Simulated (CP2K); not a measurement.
# AlF3 (SMILES F[Al](F)F): revPBE-D3(BJ)/TZV2P-MOLOPT-PBE-GTH (core potential)

Aim: the vertical singlet–triplet gap of AlF3 at revPBE-D3(BJ)/TZV2P-MOLOPT-PBE-GTH (core potential), from 2 runs. 

The calculation is run with CP2K 2026.2.

2 further runs of the same task are left out: 2 set aside as unsound or not needed.

## (1) Starting point

The species is AlF3 (4 atoms), meant as a singlet with charge 0. As SMILES, `F[Al](F)F`. The coordinates come from a PBE0-D4/def2-TZVP relaxation.

Bond lengths: F1–Al2 1.629 Å, Al2–F3 1.629 Å, Al2–F4 1.629 Å. Angles: F1–Al2–F3 120.0°, F1–Al2–F4 120.0°, F3–Al2–F4 120.0°.

## (2) A single-point energy at revPBE-D3(BJ)/TZV2P-MOLOPT-PBE-GTH (core potential)

molecule.xyz

```xyz
4

F      0.859410    -0.722590     1.180170
Al     0.000000    -0.000010     0.000000
F     -1.440740    -0.612530    -0.450110
F      0.581330     1.335130    -0.730040
```

run.inp

```
&GLOBAL
  PROJECT run
  RUN_TYPE ENERGY
  PRINT_LEVEL MEDIUM
&END GLOBAL
&FORCE_EVAL
  METHOD Quickstep
  &DFT
    BASIS_SET_FILE_NAME BASIS_MOLOPT_UZH
    POTENTIAL_FILE_NAME POTENTIAL_UZH
    CHARGE 0
    MULTIPLICITY 1
    &QS
      METHOD GPW
      EPS_DEFAULT 1.0E-10
    &END QS
    &MGRID
      CUTOFF 400
      REL_CUTOFF 50
      NGRIDS 4
    &END MGRID
    &POISSON
      PERIODIC NONE
      POISSON_SOLVER MULTIPOLE
    &END POISSON
    &SCF
      SCF_GUESS ATOMIC
      EPS_SCF 1.0E-06
      MAX_SCF 100
      ADDED_MOS 5
      &DIAGONALIZATION
        ALGORITHM STANDARD
      &END DIAGONALIZATION
      &MIXING
        METHOD PULAY_MIXING
        ALPHA 0.2
        NBUFFER 8
      &END MIXING
    &END SCF
    &XC
      &XC_FUNCTIONAL
        &PBE
          PARAMETRIZATION REVPBE
        &END PBE
      &END XC_FUNCTIONAL
      &VDW_POTENTIAL
        POTENTIAL_TYPE PAIR_POTENTIAL
        &PAIR_POTENTIAL
          TYPE DFTD3(BJ)
          PARAMETER_FILE_NAME dftd3.dat
          REFERENCE_FUNCTIONAL revPBE
          R_CUTOFF 15
        &END PAIR_POTENTIAL
      &END VDW_POTENTIAL
    &END XC
    &PRINT
      &MOMENTS
        PERIODIC F
        REFERENCE COM
        MAX_MOMENT 1
      &END MOMENTS
      &MO ON
        ENERGIES T
        OCCUPATION_NUMBERS T
        NDIGITS 6
        &EACH
          QS_SCF 0
        &END EACH
        ADD_LAST NUMERIC
      &END MO
      &HIRSHFELD OFF
      &END HIRSHFELD
    &END PRINT
  &END DFT
  &SUBSYS
    &CELL
      ABC [angstrom] 9.3 9.1 8.9
      PERIODIC NONE
    &END CELL
    &TOPOLOGY
      COORD_FILE_NAME molecule.xyz
      COORD_FILE_FORMAT XYZ
      &CENTER_COORDINATES
      &END CENTER_COORDINATES
    &END TOPOLOGY
    &KIND F
      BASIS_SET TZV2P-MOLOPT-PBE-GTH-q7
      POTENTIAL GTH-PBE-q7
    &END KIND
    &KIND Al
      BASIS_SET TZV2P-MOLOPT-PBE-GTH-q3
      POTENTIAL GTH-PBE-q3
    &END KIND
  &END SUBSYS
&END FORCE_EVAL
```

On the command line:

```bash
$ OMP_NUM_THREADS=1 cp2k.psmp run.inp > run.out
```

What it wrote:

```text
CP2K| version string:                                       CP2K version 2026.2
[...]
 GLOBAL| Method name                                                        CP2K
[...]
 GLOBAL| Run type                                                         ENERGY
[...]
 DFT| Spin restricted Kohn-Sham (RKS) calculation                            RKS
 DFT| Multiplicity                                                             1
[...]
 DFT| Charge                                                                   0
[...]
 FUNCTIONAL| PBE:
[...]
 QS| Method:                                                                 GPW
[...]
 QS| Density cutoff [a.u.]:                                                200.0
[...]
 QS| Relative density cutoff [a.u.]:                                        25.0
[...]
                             - Atoms:                                          4
[...]
                             - Spherical basis functions:                    116
[...]
 Number of electrons:                                                         24
[...]
     1 NoMix/Diag. 0.20E+00    1.0     1.86655726       -74.7590368981 -7.48E+01
[...]
    15 Pulay/Diag. 0.20E+00    1.1     0.00000032       -75.0685582988  2.50E-05
  *** SCF run converged in    15 steps ***
[...]
  Overlap energy of the core charge distribution:               0.00000001368510
  Self energy of the core charge distribution:               -198.70161166027654
  Core Hamiltonian energy:                                     55.85433444438070
  Hartree energy:                                              82.77288548553327
  Exchange-correlation energy:                                -14.99081624054508
  Dispersion energy:                                           -0.00335034160309
  Total energy:                                               -75.06855829882565
[...]
                     Mulliken Population Analysis
 #  Atom  Element  Kind  Atomic population                           Net charge
       1     F        1          7.477113                             -0.477113
       2     Al       2          1.568905                              1.431095
       3     F        1          7.477030                             -0.477030
       4     F        1          7.476952                             -0.476952
 # Total charge                             24.000000                 -0.000000
[...]
  Dipole moment [Debye]
    X=  0.6461989E-02 Y= -0.4951149E-02 Z= -0.6304282E-02  Total=      0.0102964
 ENERGY| Total FORCE_EVAL ( QS ) energy [hartree]            -75.068558298825650
[...]
```

Wall time 17 s (1 thread of Arm Neoverse V1, shared host); peak memory 1.1 GiB.

## (3) The triplet, same level

gas.inp

```
&GLOBAL
  PROJECT_NAME gas
  RUN_TYPE ENERGY
  PRINT_LEVEL MEDIUM
&END GLOBAL

&FORCE_EVAL
  METHOD QS
  &DFT
    BASIS_SET_FILE_NAME BASIS_MOLOPT_UZH
    POTENTIAL_FILE_NAME POTENTIAL_UZH
    CHARGE 0
    MULTIPLICITY 3
    SPIN_POLARIZED T
    # Quickstep
    &QS
      METHOD GPW
      EPS_DEFAULT 1.0E-10
    &END QS
    &MGRID
      CUTOFF 400
      REL_CUTOFF 50
      NGRIDS 4
    &END MGRID
    # isolated system
    &POISSON
      PERIODIC NONE
      POISSON_SOLVER MULTIPOLE
    &END POISSON
    # self-consistent field
    &SCF
      SCF_GUESS ATOMIC
      EPS_SCF 1.0E-05
      MAX_SCF 40
      &OT ON
        MINIMIZER DIIS
        PRECONDITIONER FULL_ALL
      &END OT
      &OUTER_SCF
        EPS_SCF 1.0E-05
        MAX_SCF 2
      &END OUTER_SCF
    &END SCF
    &XC
      &XC_FUNCTIONAL
        &PBE
          PARAMETRIZATION REVPBE
        &END PBE
      &END XC_FUNCTIONAL
      &VDW_POTENTIAL
        POTENTIAL_TYPE PAIR_POTENTIAL
        &PAIR_POTENTIAL
          TYPE DFTD3(BJ)
          PARAMETER_FILE_NAME dftd3.dat
          REFERENCE_FUNCTIONAL revPBE
          R_CUTOFF 15
        &END PAIR_POTENTIAL
      &END VDW_POTENTIAL
    &END XC
    # extra output
    &PRINT
      &MOMENTS
        PERIODIC F
        REFERENCE COM
        MAX_MOMENT 1
      &END MOMENTS
      &MO_CUBES
        NLUMO 2
        NHOMO -1
        WRITE_CUBE F
      &END MO_CUBES
      &HIRSHFELD OFF
      &END HIRSHFELD
    &END PRINT
  &END DFT
  # atoms, cell and kinds
  &SUBSYS
    # vacuum box
    &CELL
      ABC [angstrom] 9.3 9.1 8.9
      PERIODIC NONE
    &END CELL
    &COORD
      F      0.859410    -0.722590     1.180170
      Al     0.000000    -0.000010     0.000000
      F     -1.440740    -0.612530    -0.450110
      F      0.581330     1.335130    -0.730040
    &END COORD
    &TOPOLOGY
      &CENTER_COORDINATES
      &END CENTER_COORDINATES
    &END TOPOLOGY
    &KIND F
      BASIS_SET TZV2P-MOLOPT-PBE-GTH-q7
      POTENTIAL GTH-PBE-q7
    &END KIND
    &KIND Al
      BASIS_SET TZV2P-MOLOPT-PBE-GTH-q3
      POTENTIAL GTH-PBE-q3
    &END KIND
  &END SUBSYS
&END FORCE_EVAL
```

On the command line:

```bash
$ OMP_NUM_THREADS=1 cp2k.psmp gas.inp > gas.out
```

What it wrote, shortened:

```text
CP2K| version string:                                       CP2K version 2026.2
[...]
 GLOBAL| Method name                                                        CP2K
[...]
 GLOBAL| Run type                                                         ENERGY
[...]
 DFT| Spin unrestricted (spin-polarized) Kohn-Sham calculation               UKS
 DFT| Multiplicity                                                             3
[...]
 DFT| Charge                                                                   0
[...]
 FUNCTIONAL| PBE:
[...]
 QS| Method:                                                                 GPW
[...]
 QS| Density cutoff [a.u.]:                                                200.0
[...]
 QS| Relative density cutoff [a.u.]:                                        25.0
[...]
                             - Atoms:                                          4
[...]
                             - Spherical basis functions:                    116
[...]
 Number of electrons:                                                         13
[...]
     1 OT DIIS     0.15E+00    1.5     0.04989361       -73.8681519705 -7.39E+01
[...]
    18 OT DIIS     0.15E+00    1.8     0.00000831       -74.8059611303 -3.10E-07
  *** SCF run converged in    18 steps ***
[...]
  Overlap energy of the core charge distribution:               0.00000001368510
  Self energy of the core charge distribution:               -198.70161166027654
  Core Hamiltonian energy:                                     55.80111846074389
  Hartree energy:                                              82.92778435003842
  Exchange-correlation energy:                                -14.82990195286036
  Dispersion energy:                                           -0.00335034160309
  Total energy:                                               -74.80596113027258
[...]
                     Mulliken Population Analysis
 #  Atom  Element  Kind  Atomic population (alpha,beta) Net charge  Spin moment
       1     F        1         3.696671     3.457575    -0.154246     0.239096
       2     Al       2         1.910653     0.627252     0.462095     1.283401
       3     F        1         3.695992     3.457428    -0.153420     0.238564
[...]
  Dipole moment [Debye]
    X=  0.2219599E-01 Y= -0.1474780E-01 Z= -0.1520348E-01  Total=      0.0306807
[...]
 HOMO - LUMO gap [eV] :    0.625648
 ENERGY| Total FORCE_EVAL ( QS ) energy [hartree]            -74.805961130272578
[...]
```

It took 1.7 min on 1 thread of Arm Neoverse V1, shared host; peak memory 0.85 GiB.

## (4) Outcome

Level: revPBE-D3(BJ)/TZV2P-MOLOPT-PBE-GTH (core potential).

```
                                        quantity         value
                           singlet: total energy  -75.06856 Eh
                          singlet: dipole moment        0.01 D
                            singlet: HOMO energy      -9.57 eV
                            singlet: LUMO energy      -2.23 eV
                          singlet: HOMO–LUMO gap       7.34 eV
                      singlet: dispersion energy  -8.80 kJ/mol
                           triplet: total energy  -74.80596 Eh
                          triplet: dipole moment        0.03 D
     triplet: HOMO energy (highest over α and β)      -3.35 eV
                      triplet: dispersion energy  -8.80 kJ/mol
                                   triplet: ⟨S²⟩         2.004
vertical energy of the triplet above the singlet      7.146 eV
```

At this shape the triplet lies 7.15 eV (165 kcal/mol) above the singlet.
